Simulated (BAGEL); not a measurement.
# CH3F3Si (SiMeF3) at HF/6-31G(d) (density fitting with qzvpp-jkfit, spherical functions)

What is the energy change on altering one bond length of CH3F3Si (SiMeF3) at HF/6-31G* (density fitting with qzvpp-jkfit, spherical functions)? 

The calculation is run with BAGEL 1.2.2.

4 further runs of the same task are left out: 2 that didn't finish, 2 set aside as unsound or not needed.

## Step 1: Starting point

The species is CH3F3Si (8 atoms), meant as a singlet with charge 0. As SMILES, `C[Si](F)(F)F`. The coordinates come from a GFN2-xTB relaxation.

Bond lengths: Si1–C2 1.870 Å, Si1–F6 1.587 Å, Si1–F7 1.587 Å, Si1–F8 1.587 Å, C2–H3 1.086 Å, C2–H4 1.087 Å, C2–H5 1.087 Å. Some angles: C2–Si1–F6 114.4°, C2–Si1–F7 114.2°, C2–Si1–F8 114.4°, F6–Si1–F7 104.3°, F6–Si1–F8 104.0°, F7–Si1–F8 104.3°, Si1–C2–H3 111.3°, Si1–C2–H4 111.3°, Si1–C2–H5 111.3°, H3–C2–H4 107.6°.

## Step 2: The energy at HF/6-31G(d) (density fitting with qzvpp-jkfit, spherical functions)

job.json

```json
{ "bagel" : [

{
  "title" : "molecule",
  "basis" : "6-31gs.json",
  "df_basis" : "qzvpp-jkfit",
  "angstrom" : true,
  "geometry" : [
    { "atom" : "Si", "xyz" : [   -0.001490,    0.002900,   -0.837970 ] },
    { "atom" : "C", "xyz" : [    0.001870,   -0.002810,    1.032360 ] },
    { "atom" : "H", "xyz" : [   -1.008150,    0.052670,    1.428860 ] },
    { "atom" : "H", "xyz" : [    0.557480,    0.842940,    1.428490 ] },
    { "atom" : "H", "xyz" : [    0.458820,   -0.908230,    1.423800 ] },
    { "atom" : "F", "xyz" : [    1.442290,   -0.020010,   -1.496840 ] },
    { "atom" : "F", "xyz" : [   -0.707120,    1.269360,   -1.483570 ] },
    { "atom" : "F", "xyz" : [   -0.743700,   -1.236820,   -1.495130 ] }
  ]
},
{
  "title" : "hf"
},
{
  "title" : "print",
  "file" : "orbitals.molden",
  "orbitals" : true
}

]}
```

The basis set 6-31G* is read from a file made from the Basis Set Exchange's data (not shown).

On the command line:

```console
$ BAGEL_NUM_THREADS=1 BAGEL job.json > job.out
```

Log:

```text
* using 1 threads per process

  ===============================================================
  ===============================================================

  *** Geometry ***

  { "atom" : "Si", "xyz" : [     -0.002816,      0.005480,     -1.583534 ] },
  { "atom" : "C", "xyz" : [      0.003534,     -0.005310,      1.950878 ] },
  { "atom" : "H", "xyz" : [     -1.905127,      0.099532,      2.700154 ] },
  { "atom" : "H", "xyz" : [      1.053485,      1.592926,      2.699455 ] },
  { "atom" : "H", "xyz" : [      0.867044,     -1.716306,      2.690592 ] },
  { "atom" : "F", "xyz" : [      2.725533,     -0.037813,     -2.828618 ] },
  { "atom" : "F", "xyz" : [     -1.336263,      2.398743,     -2.803541 ] },
  { "atom" : "F", "xyz" : [     -1.405389,     -2.337251,     -2.825386 ] },

  Number of auxiliary basis functions:      488

  Since a DF basis is specified, we compute 2- and 3-index integrals:
    o Being stored without compression. Storage requirement is 0.025 GB

  Number of basis functions:       80
  Number of electrons      :       50

    * METHOD: MOLECULE                             0.18

  *** RHF ***

  === Nuclear Repulsion ===
   261.9277949919

      * DIIS with orbital gradients will be used.

  === RHF iteration (6-31gs.json) ===
      0       -626.78012671          0.02427143           0.06
      1       -626.97365306          0.01449621           0.05
      2       -627.06496317          0.00111907           0.06
      3       -627.06578626          0.00031244           0.05
      4       -627.06584840          0.00004825           0.05
      5       -627.06585088          0.00000894           0.05
      6       -627.06585099          0.00000192           0.05
      7       -627.06585099          0.00000055           0.05
      8       -627.06585099          0.00000018           0.05
      9       -627.06585099          0.00000006           0.05
     10       -627.06585099          0.00000001           0.05
     11       -627.06585099          0.00000000           0.07
    * SCF iteration converged.

    * Permanent dipole moment:
           (   -0.002221,     0.000968,    -1.220302) a.u.

    * METHOD: HF                                   0.76

    * METHOD: PRINT                                0.01

  ===============================================================
```

Wall time 1.3 s (1 thread of Intel Xeon 6975P-C (Granite Rapids), shared host); peak memory 0.11 GiB.

## Step 3: The distorted shape

input.json

```json
{ "bagel": [

{
  "title": "molecule",
  "basis": "6-31gs.json",
  "df_basis": "qzvpp-jkfit",
  "angstrom": true,
  "geometry": [
    { "atom": "Si", "xyz": [       0.592274,       0.994670,      -0.312245 ] },
    { "atom": "C", "xyz": [       0.595634,       0.988960,       1.558085 ] },
    { "atom": "H", "xyz": [      -0.414386,       1.044440,       1.954585 ] },
    { "atom": "H", "xyz": [       1.151244,       1.834710,       1.954215 ] },
    { "atom": "H", "xyz": [       1.052584,       0.083540,       1.949525 ] },
    { "atom": "F", "xyz": [       2.036054,       0.971760,      -0.971115 ] },
    { "atom": "F", "xyz": [      -0.113356,       2.261130,      -0.957845 ] },
    { "atom": "F", "xyz": [      -0.743700,      -1.236820,      -1.495130 ] }
  ]
},

{ "title": "hf" },

{ "title": "print", "file": "orbitals.molden", "orbitals": true }

]}
```

The basis set 6-31G* is read from a file made from the Basis Set Exchange's data (not shown).

On the command line:

```console
$ BAGEL_NUM_THREADS=1 BAGEL input.json > input.out
```

Log:

```text
* using 1 threads per process

  ===============================================================
  ===============================================================

  *** Geometry ***

  { "atom" : "Si", "xyz" : [      1.119236,      1.879654,     -0.590058 ] },
  { "atom" : "C", "xyz" : [      1.125585,      1.868864,      2.944354 ] },
  { "atom" : "H", "xyz" : [     -0.783076,      1.973706,      3.693630 ] },
  { "atom" : "H", "xyz" : [      2.175536,      3.467099,      3.692931 ] },
  { "atom" : "H", "xyz" : [      1.989095,      0.157868,      3.684068 ] },
  { "atom" : "F", "xyz" : [      3.847584,      1.836360,     -1.835141 ] },
  { "atom" : "F", "xyz" : [     -0.214212,      4.272916,     -1.810065 ] },
  { "atom" : "F", "xyz" : [     -1.405389,     -2.337251,     -2.825386 ] },

  Number of auxiliary basis functions:      488

  Since a DF basis is specified, we compute 2- and 3-index integrals:
    o Being stored without compression. Storage requirement is 0.025 GB

  Number of basis functions:       80
  Number of electrons      :       50

    * METHOD: MOLECULE                             0.21

  *** RHF ***

  === Nuclear Repulsion ===
   229.2297043892

      * DIIS with orbital gradients will be used.

  === RHF iteration (6-31gs.json) ===
      0       -626.40668312          0.02635596           0.06
      1       -626.46611339          0.02519623           0.05
      2       -626.81463797          0.00395119           0.05
      3       -626.82440053          0.00121797           0.07
      4       -626.82543118          0.00023181           0.06
      5       -626.82550733          0.00008919           0.05
      6       -626.82551822          0.00003759           0.06
      7       -626.82552128          0.00001430           0.06
      8       -626.82552175          0.00000440           0.07
      9       -626.82552178          0.00000292           0.07
     10       -626.82552180          0.00000159           0.06
     11       -626.82552181          0.00000076           0.06
     12       -626.82552181          0.00000035           0.06
     13       -626.82552182          0.00000013           0.06
     14       -626.82552182          0.00000004           0.06
     15       -626.82552182          0.00000002           0.06
     16       -626.82552182          0.00000001           0.06
     17       -626.82552182          0.00000001           0.07
    * SCF iteration converged.

    * Permanent dipole moment:
           (   -1.109222,    -1.843558,    -2.405581) a.u.

    * METHOD: HF                                   1.24

    * METHOD: PRINT                                0.01

  ===============================================================
```

Run time: 1.8 s. Hardware: 1 thread of Intel Xeon 6975P-C (Granite Rapids), shared host; peak memory 0.11 GiB.

## Step 4: What came out

At HF/6-31G* (density fitting with qzvpp-jkfit, spherical functions):

| quantity | value |
| --- | --- |
| first shape: total energy | -627.06585 Eh |
| first shape: dipole moment | 3.10 D |
| first shape: HOMO energy | -14.29 eV |
| first shape: LUMO energy | 4.92 eV |
| first shape: HOMO–LUMO gap | 19.21 eV |
| distorted shape: total energy | -626.82552 Eh |
| distorted shape: dipole moment | 8.20 D |
| distorted shape: HOMO energy | -10.87 eV |
| distorted shape: LUMO energy | -0.38 eV |
| distorted shape: HOMO–LUMO gap | 10.49 eV |
| energy change with the Si1–F8 bond stretched from 1.587 to 2.857 Å | 6.540 eV |

**Reading.** One bond (distorted shape) is far stretched, which a spin-restricted single reference describes badly; a broken-symmetry solution may lie lower. With the Si1–F8 bond stretched from 1.587 to 2.857 Å the energy rises by 6.54 eV (151 kcal/mol). The first shape isn't relaxed at this level, so the change isn't measured from a minimum. A restricted reference can't describe the breaking bond well at this length.
